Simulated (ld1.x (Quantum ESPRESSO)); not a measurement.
**Tantalum: generating and testing a PAW potential**

Aim: build the potential from the settings below, then test how well it stands in for the atom: other configurations, scattering, ghost states and the plane-wave cutoff that it needs.

Program: ld1.x (Quantum ESPRESSO) 7.5. Reference atom: PBE, scalar-relativistic, spherical and spin-unpolarised. All values are calculated.

**1. The atom and the settings**

The settings as typed:

- element: tantalum (Ta, Z = 73)
- type: PAW
- frozen core: [Kr] 4d10 4f14
- valence charge: 13
- reference configuration: 5s2 5p6 5d3 6s1.5 6p0 (charge +0.5)
- partial waves: 5s (bound): rcut 1.40, rcutus 1.80 bohr; 6s (bound): rcut 1.40, rcutus 1.80 bohr; 5p (bound): rcut 1.95, rcutus 2.40 bohr; 6p (bound, empty): rcut 1.95, rcutus 2.40 bohr; 5d (bound): rcut 1.20, rcutus 1.65 bohr; 5d channel at 2.65 Ry: rcut 1.20, rcutus 1.65 bohr
- local potential: all-electron potential smoothed inside 2.00 bohr (lloc = -1)
- core correction: Bessel-smoothed model core inside 1.10 bohr
- augmentation charge: BESSEL, radius 1.30 bohr

**2. Generation**

Ta.in

```
 &input
   title='Ta', zed=73., rel=1, dft='PBE', iswitch=3,
   config='[Xe] 4f14 5d3 6s1.5 6p0',
   nld=3, rlderiv=2.60, eminld=-8.0, emaxld=5.0, deld=0.04
 /
 &inputp
   pseudotype=3, lpaw=.true., tm=.true., lloc=-1, rcloc=2.00,
   nlcc=.true., new_core_ps=.true., rcore=1.10,
   which_augfun='BESSEL', rmatch_augfun=1.30,
   file_pseudopw='Ta.UPF', file_wfcaegen='ae.wfc', file_wfcncgen='nc.wfc', file_beta='beta', file_chi='chi', file_wfcusgen='us.wfc'
 /
6
5S  1  0   2.00   0.00  1.40  1.80  0.0
6S  2  0   1.50   0.00  1.40  1.80  0.0
5P  2  1   6.00   0.00  1.95  2.40  0.0
6P  3  1   0.00   0.00  1.95  2.40  0.0
5D  3  2   3.00   0.00  1.20  1.65  0.0
5D  3  2   0.00   2.65  1.20  1.65  0.0
 &test
   configts(1)='5s2 5p6 5d3 6s1.5 6p0'
 /
```

Launch:

```
$ ld1.x < Ta.in > Ta.out
```

What the program wrote to Ta.out (without the banner and most projector matrices):

```text
     Program LD1 v.7.5
     --------------------------- All-electron run ----------------------------

     Ta
     scalar relativistic calculation

     atomic number is 73.00
     dft =PBE   lsd =0 sic =0 latt =0  beta=0.20 tr2=1.0E-14
     Exchange-correlation= PBE
                           (   1   4   3   4   0   0   0)
     mesh =1273 r(mesh) = 100.43799 a.u. xmin = -7.00 dx = 0.01250
     1 Ry =  13.60569312 eV, c = 137.03599908

     n l     nl                  e(Ry)          e(Ha)          e(eV)
     1 0     1S 1( 2.00)     -4952.0150     -2476.0075    -67375.5962
     2 0     2S 1( 2.00)      -851.0080      -425.5040    -11578.5532
     2 1     2P 1( 6.00)      -745.7296      -372.8648    -10146.1679
     3 0     3S 1( 2.00)      -195.1470       -97.5735     -2655.1103
     3 1     3P 1( 6.00)      -163.8394       -81.9197     -2229.1486
     4 0     4S 1( 2.00)       -39.9890       -19.9945      -544.0782
     4 1     4P 1( 6.00)       -29.7211       -14.8605      -404.3757
     3 2     3D 1(10.00)      -127.3338       -63.6669     -1732.4649
     5 0     5S 1( 2.00)        -5.6186        -2.8093       -76.4443
     5 1     5P 1( 6.00)        -3.1497        -1.5749       -42.8542
     4 2     4D 1(10.00)       -16.5838        -8.2919      -225.6348
     4 3     4F 1(14.00)        -2.0686        -1.0343       -28.1446
     5 2     5D 1( 3.00)        -0.5076        -0.2538        -6.9069
     6 0     6S 1( 1.50)        -0.6204        -0.3102        -8.4403
     6 1     6P 1( 0.00)        -0.2861        -0.1431        -3.8929

     final scf error:  9.5E-15 reached in  23 iterations

     Etot =  -31208.873240 Ry,  -15604.436620 Ha, -424618.352018 eV

     Ekin =   34296.027044 Ry,   17148.013522 Ha,  466621.219302 eV
     Encl =  -77065.188863 Ry,  -38532.594432 Ha,-1048525.310140 eV
     Eh   =   12190.301054 Ry,    6095.150527 Ha,  165857.495222 eV
     Exc  =    -630.012475 Ry,    -315.006238 Ha,   -8571.756402 eV

     normalization and overlap integrals

     s(1S/1S) =  1.000000  <r> =   0.0187  <r2> =    0.0005  r(max) =   0.0116
     s(2S/2S) =  1.000000  <r> =   0.0789  <r2> =    0.0074  r(max) =   0.0670
     s(2P/2P) =  1.000000  <r> =   0.0706  <r2> =    0.0061  r(max) =   0.0549
     s(3S/3S) =  1.000000  <r> =   0.2048  <r2> =    0.0479  r(max) =   0.1891
     s(3P/3P) =  1.000000  <r> =   0.2049  <r2> =    0.0487  r(max) =   0.1868
     s(4S/4S) =  1.000000  <r> =   0.4587  <r2> =    0.2376  r(max) =   0.4262
     s(4P/4P) =  1.000000  <r> =   0.4877  <r2> =    0.2706  r(max) =   0.4480
     s(3D/3D) =  1.000000  <r> =   0.1856  <r2> =    0.0404  r(max) =   0.1529
     s(5S/5S) =  1.000000  <r> =   1.1003  <r2> =    1.3615  r(max) =   0.9847
     s(5P/5P) =  1.000000  <r> =   1.2941  <r2> =    1.9025  r(max) =   1.1298
     s(4D/4D) =  1.000000  <r> =   0.5231  <r2> =    0.3173  r(max) =   0.4593
     s(4F/4F) =  1.000000  <r> =   0.6395  <r2> =    0.5211  r(max) =   0.4424
     s(5D/5D) =  1.000000  <r> =   2.1740  <r2> =    5.7498  r(max) =   1.5833
     s(6S/6S) =  1.000000  <r> =   3.1774  <r2> =   11.4471  r(max) =   2.7102
     s(6P/6P) =  1.000000  <r> =   4.3870  <r2> =   22.0291  r(max) =   3.6585

     ------------------------ End of All-electron run ------------------------

     --------------------- Generating PAW atomic setup --------------------

      Generating local potential from pseudized AE potential:
      Matching radius rcloc =   2.0000

      Local pseudo, rcloc= 1.983 Estimated cut-off energy=     6.26 Ry

      Computing core charge for nlcc:

       r > 1.10 : true rho core
      Core charge pseudized with two Bessel functions
      Integrated core pseudo-charge :  14.65
      Wfc-us  5S rcutus= 1.794  Estimated cut-off energy=    17.24 Ry
      Wfc-us  6S rcutus= 1.794  Estimated cut-off energy=    34.79 Ry
      Wfc-us  5P rcutus= 2.422  Estimated cut-off energy=    15.01 Ry
      Wfc-us  6P rcutus= 2.422  Estimated cut-off energy=    28.19 Ry
      Wfc-us  5D rcutus= 1.665  Estimated cut-off energy=    40.23 Ry
      Wfc-us  5D rcutus= 1.665  Estimated cut-off energy=    50.68 Ry

     Required augmentation: BESSEL   radius:    1.300000
     Suggested rho cutoff for augmentation:  57.62 Ry

     Estimated PAW energy = -726.168310 Ryd

     The PAW screened D coefficients
     4.46744     2.77555     0.00000     0.00000     0.00000     0.00000
     2.77555     1.22278     0.00000     0.00000     0.00000     0.00000
     0.00000     0.00000    -1.65838     0.85277     0.00000     0.00000
     0.00000     0.00000     0.85277     0.46161     0.00000     0.00000
     0.00000     0.00000     0.00000     0.00000    -0.15665    -0.18308
     0.00000     0.00000     0.00000     0.00000    -0.18308    -0.19491

     The PAW descreened D coefficients (US)
    -0.38193    -0.67893     0.00000     0.00000     0.00000     0.00000
    -0.67893    -0.80292     0.00000     0.00000     0.00000     0.00000
     0.00000     0.00000     4.30161    -1.74922     0.00000     0.00000
     0.00000     0.00000    -1.74922    -3.49772     0.00000     0.00000
     0.00000     0.00000     0.00000     0.00000    -0.23991    -0.23079
     0.00000     0.00000     0.00000     0.00000    -0.23079    -0.20684

     ------------------- End of pseudopotential generation -------------------

     [... the all-electron block is printed once more ...]


     Computing logarithmic derivative in   2.59428
     Computing logarithmic derivative in   2.59428
     Computing the partial wave expansion
     R is outside the sphere for l=    0 j= 0.00
     R is outside the sphere for l=    0 j= 0.00
     R is outside the sphere for l=    1 j= 0.00
     R is outside the sphere for l=    1 j= 0.00
     R is outside the sphere for l=    2 j= 0.00
     R is outside the sphere for l=    2 j= 0.00

     ---------------------- Testing the pseudopotential ----------------------

     Ta
     scalar relativistic calculation

     atomic number is 73.00   valence charge is 13.00
     dft = SLA  PW   PBX  PBC   lsd =0 sic =0 latt =0  beta=0.20 tr2=1.0E-14
     mesh =1273 r(mesh) = 100.43799 xmin = -7.00 dx = 0.01250

     n l     nl             e AE (Ry)        e PS (Ry)    De AE-PS (Ry)
     1 0     5S   1( 2.00)       -5.61855       -5.61848       -0.00007
     2 1     5P   1( 6.00)       -3.14972       -3.14967       -0.00005
     3 2     5D   1( 3.00)       -0.50765       -0.50763       -0.00002
     2 0     6S   1( 1.50)       -0.62035       -0.62034       -0.00001
     3 1     6P   1( 0.00)       -0.28613       -0.28613       -0.00000

     eps = 8.1E-15  iter =  8

     Etot =  -31208.873240 Ry,  -15604.436620 Ha, -424618.352018 eV
     Etotps =  -726.168302 Ry,    -363.084151 Ha,   -9880.023073 eV

     Ekin =     225.916018 Ry,     112.958009 Ha,    3073.744019 eV
     Encl =    -409.013321 Ry,    -204.506661 Ha,   -5564.909730 eV
     Ehrt =      86.941825 Ry,      43.470912 Ha,    1182.903788 eV
     Ecxc =    -630.012824 Ry,    -315.006412 Ha,   -8571.761151 eV
     (Ecc =     -35.498433 Ry,     -17.749216 Ha,    -482.980780 eV)

     ---------------------- End of pseudopotential test ----------------------
```

Wall time 2.6 s (1 thread of Neoverse-V1, shared host). (Generation and the later configuration tests together.)

Partial waves on a coarse radial grid (AE all-electron, PS pseudo):

| r (bohr) | 6s AE | 6s PS | 6p AE | 6p PS |
| --- | --- | --- | --- | --- |
| 0.120 | -0.0958 | -0.2064 | 0.0736 | 0.0287 |
| 0.240 | 0.0259 | -0.3894 | -0.0111 | 0.1103 |
| 0.360 | 0.1886 | -0.5294 | -0.1303 | 0.2316 |
| 0.480 | 0.0782 | -0.6133 | -0.0868 | 0.3732 |
| 0.600 | -0.1124 | -0.6363 | 0.0275 | 0.5130 |
| 0.720 | -0.2508 | -0.6019 | 0.1334 | 0.6292 |
| 0.840 | -0.3040 | -0.5204 | 0.2010 | 0.7046 |
| 0.960 | -0.2835 | -0.4060 | 0.2274 | 0.7284 |
| 1.080 | -0.2123 | -0.2740 | 0.2194 | 0.6980 |
| 1.200 | -0.1124 | -0.1378 | 0.1864 | 0.6188 |
| 1.320 | -0.0005 | -0.0074 | 0.1371 | 0.5020 |
| 1.440 | 0.1118 | 0.1119 | 0.0782 | 0.3632 |
| 1.560 | 0.2173 | 0.2183 | 0.0150 | 0.2181 |
| 1.680 | 0.3119 | 0.3121 | -0.0490 | 0.0808 |
| 1.800 | 0.3937 | 0.3937 | -0.1114 | -0.0391 |
| 1.920 | 0.4623 | 0.4623 | -0.1704 | -0.1372 |
| 2.040 | 0.5181 | 0.5181 | -0.2253 | -0.2138 |
| 2.160 | 0.5619 | 0.5619 | -0.2754 | -0.2731 |
| 2.280 | 0.5949 | 0.5949 | -0.3206 | -0.3205 |
| 2.400 | 0.6181 | 0.6181 | -0.3609 | -0.3609 |
| 2.520 | 0.6328 | 0.6328 | -0.3962 | -0.3962 |
| 2.640 | 0.6402 | 0.6402 | -0.4268 | -0.4268 |
| 2.760 | 0.6411 | 0.6411 | -0.4528 | -0.4528 |
| 2.880 | 0.6366 | 0.6366 | -0.4746 | -0.4746 |
| 3.000 | 0.6276 | 0.6276 | -0.4924 | -0.4924 |
| 3.120 | 0.6148 | 0.6148 | -0.5064 | -0.5064 |

**3. Configuration tests**

Ta.test.in

```
 &input
   title='Ta', zed=73., rel=1, dft='PBE', iswitch=2,
   config='[Xe] 4f14 5d3 6s1.5 6p0'
 /
 &test
   file_pseudo='Ta.UPF', nconf=8,
   configts(1)='5s2 5p6 5d3 6s1.5 6p0',
   configts(2)='5s2 5p6 5d3 6s2 6p0',
   configts(3)='5s2 5p6 5d3 6s1 6p0',
   configts(4)='5s2 5p6 5d3 6s0 6p0',
   configts(5)='5s2 5p6 5d1 6s0 6p0',
   configts(6)='5s2 5p6 5d2 6s0 6p0',
   configts(7)='5s2 5p6 5d4 6s0 6p0',
   configts(8)='5s2 5p6 5d4 6s1 6p0'
 /
```

Launch:

```
$ ld1.x < Ta.test.in > Ta.test.out
```

Ta.test.out, the pseudopotential blocks, each with the warnings that came before it:

```text
     ---------------------- Testing the pseudopotential ----------------------

     Ta
     scalar relativistic calculation

     atomic number is 73.00   valence charge is 13.00
     dft =SLA  PW   PBX  PBC   lsd =0 sic =0 latt =0  beta=0.20 tr2=1.0E-14
     mesh =1273 r(mesh) = 100.43799 xmin = -7.00 dx = 0.01250

     n l     nl             e AE (Ry)        e PS (Ry)    De AE-PS (Ry)
     1 0     5S   1( 2.00)       -5.61855       -5.61848       -0.00007
     2 1     5P   1( 6.00)       -3.14972       -3.14967       -0.00005
     3 2     5D   1( 3.00)       -0.50765       -0.50763       -0.00002
     2 0     6S   1( 1.50)       -0.62035       -0.62034       -0.00001
     3 1     6P   1( 0.00)       -0.28613       -0.28613       -0.00000

     eps = 8.0E-15  iter =  8

     Etot =  -31208.873240 Ry,  -15604.436620 Ha, -424618.352018 eV
     Etotps =  -726.168302 Ry,    -363.084151 Ha,   -9880.023073 eV

     Ekin =     225.916019 Ry,     112.958009 Ha,    3073.744022 eV
     Encl =    -409.013321 Ry,    -204.506661 Ha,   -5564.909733 eV
     Ehrt =      86.941825 Ry,      43.470912 Ha,    1182.903789 eV
     Ecxc =    -630.012824 Ry,    -315.006412 Ha,   -8571.761151 eV
     (Ecc =     -35.498433 Ry,     -17.749216 Ha,    -482.980780 eV)

     ---------------------- End of pseudopotential test ----------------------

     ---------------------- Testing the pseudopotential ----------------------

     Ta
     [...]
     n l     nl             e AE (Ry)        e PS (Ry)    De AE-PS (Ry)
     1 0     5S   1( 2.00)       -5.36556       -5.36787        0.00232
     2 1     5P   1( 6.00)       -2.89574       -2.89669        0.00094
     3 2     5D   1( 3.00)       -0.26390       -0.26424        0.00034
     2 0     6S   1( 2.00)       -0.40000       -0.39985       -0.00014
     3 1     6P   1( 0.00)       -0.10225       -0.10253        0.00028

     eps = 3.1E-15  iter = 15

     Etot =  -31209.127623 Ry,  -15604.563811 Ha, -424621.813070 eV
     Etotps =  -726.422735 Ry,    -363.211368 Ha,   -9883.484814 eV
     dEtot_ae =      -0.254383 Ry
     dEtot_ps =      -0.254433 Ry,   Delta E=       0.000051 Ry

     [...]
     ---------------------- End of pseudopotential test ----------------------

     ---------------------- Testing the pseudopotential ----------------------

     Ta
     [...]
     n l     nl             e AE (Ry)        e PS (Ry)    De AE-PS (Ry)
     1 0     5S   1( 2.00)       -5.89499       -5.89314       -0.00184
     2 1     5P   1( 6.00)       -3.42663       -3.42581       -0.00081
     3 2     5D   1( 3.00)       -0.77071       -0.77033       -0.00038
     2 0     6S   1( 1.00)       -0.85403       -0.85408        0.00005
     3 1     6P   1( 0.00)       -0.48603       -0.48605        0.00002

     eps = 3.3E-15  iter = 17

     Etot =  -31208.505287 Ry,  -15604.252643 Ha, -424613.345757 eV
     Etotps =  -725.800198 Ry,    -362.900099 Ha,   -9875.014768 eV
     dEtot_ae =       0.367953 Ry
     dEtot_ps =       0.368104 Ry,   Delta E=      -0.000150 Ry

     [...]
     ---------------------- End of pseudopotential test ----------------------

     ---------------------- Testing the pseudopotential ----------------------

     Ta
     [...]
     n l     nl             e AE (Ry)        e PS (Ry)    De AE-PS (Ry)
     1 0     5S   1( 2.00)       -6.50856       -6.50625       -0.00231
     2 1     5P   1( 6.00)       -4.03906       -4.03820       -0.00085
     3 2     5D   1( 3.00)       -1.34589       -1.34534       -0.00056
     2 0     6S   1( 0.00)       -1.35483       -1.35490        0.00008
     3 1     6P   1( 0.00)       -0.92183       -0.92463        0.00280

     eps = 3.8E-15  iter = 16

     Etot =  -31207.404855 Ry,  -15603.702428 Ha, -424598.373628 eV
     Etotps =  -724.699349 Ry,    -362.349674 Ha,   -9860.036945 eV
     dEtot_ae =       1.468385 Ry
     dEtot_ps =       1.468953 Ry,   Delta E=      -0.000569 Ry

     [...]
     ---------------------- End of pseudopotential test ----------------------

     Warning: n=2, l=1 expected 0 nodes, found 1
     ---------------------- Testing the pseudopotential ----------------------

     Ta
     [...]
     n l     nl             e AE (Ry)        e PS (Ry)    De AE-PS (Ry)
     1 0     5S   1( 2.00)       -8.44572       -8.57883        0.13311  !
     2 1     5P   1( 6.00)       -5.92581       -6.00160        0.07579  !
     3 2     5D   1( 1.00)       -3.02439       -3.08433        0.05993  !
     2 0     6S   1( 0.00)       -2.70378       -2.72301        0.01923  !
     3 1     6P   1( 0.00)       -2.09820       -2.19224        0.09404  !

     eps = 7.2E-16  iter = 16

     Etot =  -31203.094456 Ry,  -15601.547228 Ha, -424539.727651 eV
     Etotps =  -720.343687 Ry,    -360.171844 Ha,   -9800.775151 eV
     dEtot_ae =       5.778784 Ry
     dEtot_ps =       5.824615 Ry,   Delta E=      -0.045830 Ry

     [...]
     ---------------------- End of pseudopotential test ----------------------

     ---------------------- Testing the pseudopotential ----------------------

     Ta
     [...]
     n l     nl             e AE (Ry)        e PS (Ry)    De AE-PS (Ry)
     1 0     5S   1( 2.00)       -7.42588       -7.47494        0.04906  !
     2 1     5P   1( 6.00)       -4.93499       -4.96237        0.02738  !
     3 2     5D   1( 2.00)       -2.14090       -2.15934        0.01844  !
     2 0     6S   1( 0.00)       -1.99759       -2.00216        0.00457
     3 1     6P   1( 0.00)       -1.47763       -1.50759        0.02996  !

     eps = 7.3E-15  iter = 16

     Etot =  -31205.670024 Ry,  -15602.835012 Ha, -424574.770038 eV
     Etotps =  -722.956931 Ry,    -361.478465 Ha,   -9836.330143 eV
     dEtot_ae =       3.203216 Ry
     dEtot_ps =       3.211371 Ry,   Delta E=      -0.008155 Ry

     [...]
     ---------------------- End of pseudopotential test ----------------------

     ---------------------- Testing the pseudopotential ----------------------

     Ta
     [...]
     n l     nl             e AE (Ry)        e PS (Ry)    De AE-PS (Ry)
     1 0     5S   1( 2.00)       -5.73007       -5.70447       -0.02560  !
     2 1     5P   1( 6.00)       -3.27310       -3.26231       -0.01079  !
     3 2     5D   1( 4.00)       -0.66651       -0.66299       -0.00352
     2 0     6S   1( 0.00)       -0.79322       -0.79509        0.00187
     3 1     6P   1( 0.00)       -0.44841       -0.44573       -0.00269

     eps = 2.6E-15  iter = 27

     Etot =  -31208.399888 Ry,  -15604.199944 Ha, -424611.911735 eV
     Etotps =  -725.691420 Ry,    -362.845710 Ha,   -9873.534765 eV
     dEtot_ae =       0.473352 Ry
     dEtot_ps =       0.476882 Ry,   Delta E=      -0.003530 Ry

     [...]
     ---------------------- End of pseudopotential test ----------------------

     ---------------------- Testing the pseudopotential ----------------------

     Ta
     [...]
     n l     nl             e AE (Ry)        e PS (Ry)    De AE-PS (Ry)
     1 0     5S   1( 2.00)       -5.24177       -5.22717       -0.01460  !
     2 1     5P   1( 6.00)       -2.78132       -2.77570       -0.00562  !
     3 2     5D   1( 4.00)       -0.19436       -0.19326       -0.00110
     2 0     6S   1( 1.00)       -0.36482       -0.36638        0.00156
     3 1     6P   1( 0.00)       -0.08930       -0.08903       -0.00026

     eps = 7.7E-16  iter = 19

     Etot =  -31208.973730 Ry,  -15604.486865 Ha, -424619.719258 eV
     Etotps =  -726.267269 Ry,    -363.133635 Ha,   -9881.369591 eV
     dEtot_ae =      -0.100490 Ry
     dEtot_ps =      -0.098967 Ry,   Delta E=      -0.001523 Ry

     [...]
     ---------------------- End of pseudopotential test ----------------------
```

Energies count from the reference configuration 5s2 5p6 5d3 6s1.5 6p0; the error is all-electron less pseudo. A star marks tests that logged a warning.

```tsv
valence configuration	charge	ΔE all-electron (eV)	error AE − PS (meV)
5s2 5p6 5d3 6s2 6p0	0	-3.461	+0.7
5s2 5p6 5d3 6s1 6p0	+1	5.006	-2.0
5s2 5p6 5d3 6s0 6p0	+2	19.978	-7.7
5s2 5p6 5d1 6s0 6p0 *	+4	78.624	-624
5s2 5p6 5d2 6s0 6p0	+3	43.582	-111
5s2 5p6 5d4 6s0 6p0	+1	6.440	-48
5s2 5p6 5d4 6s1 6p0	0	-1.367	-21
```

**4. Does it scatter like the atom?**

Taken from the files of the generation run. The phase is arctan(r·u′/u) with u = r·R, unwrapped, with energies in Ry. A pole is an energy at which the radial function vanishes at the test radius. The pseudo phase is shifted by a multiple of π to meet the all-electron one at the reference energy. Levels narrower than the energy grid can be missing from the poles. Left out: p, where the overlap operator is not positive , so their phases aren't trusted. The last column is the largest difference on the grid between −1 and +1 Ry.

| channel | radius (bohr) | reference (Ry) | poles AE | poles PS | energies with phases within 0.05 rad (Ry) | largest difference near zero (rad) |
| --- | --- | --- | --- | --- | --- | --- |
| s | 2.59 | -0.62 | -5.58, 2.37 | -5.58, 2.38 | the whole range | 0.001 |
| d | 2.59 | -0.51 | 0.25 | 0.25 | the whole range | 0.000 |

Phases (rad) along the scan:

| E (Ry) | s AE | s PS | d AE | d PS |
| --- | --- | --- | --- | --- |
| -8.00 | 1.418 | 1.418 | 1.430 | 1.430 |
| -7.52 | 1.411 | 1.411 | 1.426 | 1.426 |
| -7.04 | 1.403 | 1.403 | 1.420 | 1.420 |
| -6.56 | 1.391 | 1.391 | 1.414 | 1.414 |
| -6.08 | 1.369 | 1.369 | 1.408 | 1.408 |
| -5.60 | -1.522 | -1.521 | 1.400 | 1.400 |
| -5.12 | -1.744 | -1.744 | 1.391 | 1.391 |
| -4.64 | -1.768 | -1.768 | 1.381 | 1.381 |
| -4.16 | -1.788 | -1.788 | 1.368 | 1.368 |
| -3.68 | -1.811 | -1.810 | 1.352 | 1.352 |
| -3.20 | -1.839 | -1.839 | 1.332 | 1.332 |
| -2.72 | -1.877 | -1.877 | 1.304 | 1.304 |
| -2.24 | -1.932 | -1.932 | 1.262 | 1.262 |
| -1.76 | -2.022 | -2.022 | 1.190 | 1.190 |
| -1.28 | -2.193 | -2.193 | 1.024 | 1.024 |
| -0.80 | -2.605 | -2.605 | 0.291 | 0.291 |
| -0.32 | -3.520 | -3.520 | -1.219 | -1.218 |
| 0.16 | -4.182 | -4.181 | -1.541 | -1.541 |
| 0.64 | -4.440 | -4.440 | -1.665 | -1.665 |
| 1.12 | -4.564 | -4.563 | -1.752 | -1.752 |
| 1.60 | -4.637 | -4.636 | -1.844 | -1.844 |
| 2.08 | -4.688 | -4.687 | -1.977 | -1.976 |
| 2.56 | -4.728 | -4.726 | -2.240 | -2.240 |
| 3.04 | -4.762 | -4.759 | -2.927 | -2.927 |
| 3.52 | -4.794 | -4.791 | -3.880 | -3.880 |
| 4.00 | -4.828 | -4.823 | -4.289 | -4.289 |
| 4.48 | -4.868 | -4.860 | -4.457 | -4.458 |
| 4.96 | -4.919 | -4.906 | -4.547 | -4.548 |

**5. Cutoff and ghost test in a Bessel basis**

A separate test, outside the generator: the pseudo-atom's Hamiltonian at the reference potential is diagonalised in spherical Bessel functions j_l(qr) that vanish at 20 bohr, with q² up to the cutoff.

No cutoffs are read. The overlap operator is not positive in p (lowest eigenvalue -1.587), so the test is not defined there. The ghost test is not conclusive.

**6. Results**

| quantity | value |
| --- | --- |
| cutoffs | not determined |
| bound ghosts | not determined |
| largest test error (AE − PS) | -624 meV, for 5s2 5p6 5d1 6s0 6p0 (this test logged a warning) |
| largest phase difference near zero energy, channels read | 0.001 rad |
| lowest eigenvalue of the overlap (Bessel basis) | -1.587 (p) |

The overlap operator is not positive definite in p, so a plane-wave run would break down once the basis is large enough. The worst test, 5s2 5p6 5d1 6s0 6p0, is off by 624 meV on 78.6 eV; by total energies transferability rates as poor. No cutoffs are read. Ghosts could not be judged. Near zero energy the phases of the channels with partial waves that could be evaluated agree within 0.001 rad. Note that the frozen 4f shell (-28 eV) lies no deeper than the valence 5s shell (-76 eV). These are tests on the free atom; a crystal test is still owed.
